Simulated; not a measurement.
Task: a single point from an input written key by key of CH6AlCl2P, SMILES [CH3][Al-]([PH3+])([Cl])[Cl], with the Python package of the program (0.2.0). Give the script and its output. Settings: MP2, cc-pVDZ basis, multiplicity 1.

The script reads `ch6alcl2p.yaml`:
```yaml
crystal:
  periodic: [false, false, false]
  atoms:
    - { symbol: C, position_ang: [-1.4561, 0.4509, 0.8026] }
    - { symbol: Al, position_ang: [-0.192, 0.3646, -0.6968] }
    - { symbol: P, position_ang: [1.5682, -0.8787, -0.0282] }
    - { symbol: Cl, position_ang: [-1.0656, -0.5886, -2.4443] }
    - { symbol: Cl, position_ang: [0.497, 2.3871, -1.2696] }
    - { symbol: H, position_ang: [-1.8454, -0.5065, 1.0683] }
    - { symbol: H, position_ang: [-2.3473, 1.1037, 0.4665] }
    - { symbol: H, position_ang: [-0.9862, 0.9961, 1.6598] }
    - { symbol: H, position_ang: [1.4025, -1.2779, 1.3577] }
    - { symbol: H, position_ang: [2.7729, -0.0997, -0.0698] }
    - { symbol: H, position_ang: [1.7175, -2.008, -0.8256] }
basis:
  gaussian:
    orbitals: cc-pVDZ
    point_charges: [{ charge: 0.5, position_ang: [0.0, 0.0, 4.16] }]
correlation:
  method: mp2
output:
  forces: true
```

`ch6alcl2p.py`:
```python
"""CH6AlCl2P through the session interface."""

import dft
import numpy as np
import pandas as pd

session = dft.Session.from_deck("ch6alcl2p.yaml")
data = session.plan(threads=1).execute().report

print(f"E = {data['free_energy_ev']:.6f} eV = {data['free_energy_ev'] / 27.211386246:.7f} Ha")
print("converged:", data["converged"], " doubts:", data["published_state_doubts"] or "none")
symbols = ["C", "Al", "P", "Cl", "Cl", "H", "H", "H", "H", "H", "H"]
parts = data["correlation"]
for name in ("random_phase", "coupled_cluster", "perturbative"):
    if name in parts:
        print(f"{name:16s} {parts[name]['energy']['hartree']:12.7f} Ha")
if "second_order" in parts:
    pair = parts["second_order"]
    print(f"MP2 same spin {pair['same_spin']['hartree']:.7f} Ha, opposite spin {pair['opposite_spin']['hartree']:.7f} Ha")

print("forces (eV/A)")
for symbol, f in zip(symbols, data["forces_ev_ang"]):
    print(f"  {symbol:2s} {f[0]:9.4f} {f[1]:9.4f} {f[2]:9.4f}")
charges = data["charge_distribution"]
table = pd.DataFrame({"atom": symbols, "mulliken": charges["mulliken_charges_e"], "lowdin": charges["lowdin_charges_e"]})
print(table.round(3).to_string())
print("dipole (e A):", np.round(charges["dipole_moment_e_ang"], 4) + 0.0)
```

Output of `python ch6alcl2p.py`:
```text
E = -42008.003276 eV = -1543.7656463 Ha
converged: True  doubts: none
MP2 same spin -0.1451756 Ha, opposite spin -0.4659875 Ha
forces (eV/A)
  C    -0.2231    2.1949   -0.4450
  Al   -2.6515    2.3716   -1.5519
  P     1.4032    0.0141    1.1884
  Cl    0.3570   -0.2291    0.2307
  Cl    0.2026   -0.7118    0.3574
  H    -0.5127   -1.1868    0.6498
  H     1.1780   -0.8373    0.3973
  H    -0.3219   -0.3496   -0.0577
  H     0.4505   -0.0651   -0.9881
  H    -0.2332   -0.7252    0.1073
  H     0.4648   -0.5429    0.0931
   atom  mulliken  lowdin
0     C    -0.363  -0.107
1    Al     0.515  -1.018
2     P     0.119   0.683
3    Cl    -0.323   0.158
4    Cl    -0.344   0.117
5     H     0.038   0.008
6     H     0.100   0.070
7     H    -0.017   0.013
8     H     0.048   0.011
9     H     0.114   0.037
10    H     0.116   0.028
dipole (e A): [ 1.0894 -0.9826  0.6392]
```

Caveats:
- The settings weren't tested for convergence.
- The geometry is a force-field or estimated start, not a minimum of this method, and the basis set is short of its limit.
- The Löwdin charges here are taken after orthogonalising the functions within each atom; they differ from plain Löwdin charges, and their signs can be unphysical.
- The whole script took 8.5 s on 1 thread of Arm Neoverse V1, with other jobs on the host, peak memory 0.4 GiB.

(Lines on the test bed's own set-up are left out of the output.)
